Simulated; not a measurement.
# Tl2Se: the cost of one run

Program: an electronic-structure code. Level of theory: DFT PBE, scalar-relativistic, plane waves, PAW. These are calculated values, not measurements.

## (1) Starting point

Symmetry: P-3m1, No. 164, trigonal system. Conventional cell: a = 5.090 Å, b = 5.090 Å, c = 3.650 Å, α = 90.00°, β = 90.00°, γ = 120.00°. Tl (site symmetry 3m) has 5 Tl at 2.94 to 3.65 Å and 6 Se at 3.42 to 3.50 Å as nearest neighbours. Se (site symmetry -3m) has 12 Tl at 3.42 to 3.50 Å as nearest neighbours.

As a file:

```
Tl Se
1.0
     5.08995    0.00000    0.00000
    -2.54498    4.40803    0.00000
     0.00000    0.00000    3.65013
Tl Se
2 1
Direct
  0.33333 0.66667 0.47830
  0.66667 0.33333 0.52170
  0.00000 0.00000 0.00000
```

This is candidate A: YCd2 type (P-3m1, No. 164).

(A quick probe on a coarse mesh, which set the mesh and smearing, is not shown.)

## (3) Rough relaxation on the coarse mesh (candidate A)

Input file input.yaml:

```yaml
crystal:
  lattice:
    - [5.0899538454, 0.0, 0.0]
    - [-2.5449769227, 4.4080293342, 0.0]
    - [0.0, 0.0, 3.6501274323]
  atoms:
    - { symbol: Tl, position: [0.3333333333, 0.6666666667, 0.4783] }
    - { symbol: Tl, position: [0.6666666667, 0.3333333333, 0.5217] }
    - { symbol: Se, position: [0.0, 0.0, 0.0] }
basis:
  ecutwfc: 420
kpoints:
  mp_grid: { grid: [6, 6, 6] }
hamiltonian:
  xc: pbe
scf:
  occupations: { method: gaussian, width: 0.1 }
  lower_state_search: "off"
output:
  forces: true
  stress: true
  eigenvalues: true
relax:
  adjacent_minimum: "off"
  f_tol: 0.04
  max_steps: 70
  cell: { stress_tol: 0.4 }
```

Launch:

```
$ dft run input.yaml --threads 1 --pin off --max-ram 2560MiB --backend cpu --events-out ev --progress --plain --runs-dir out
```

**Question.** How long does this run take on 1 thread of Arm Neoverse V1, shared host, and how much memory does it need?

About 1.9 min, with a peak of 0.41 GiB.
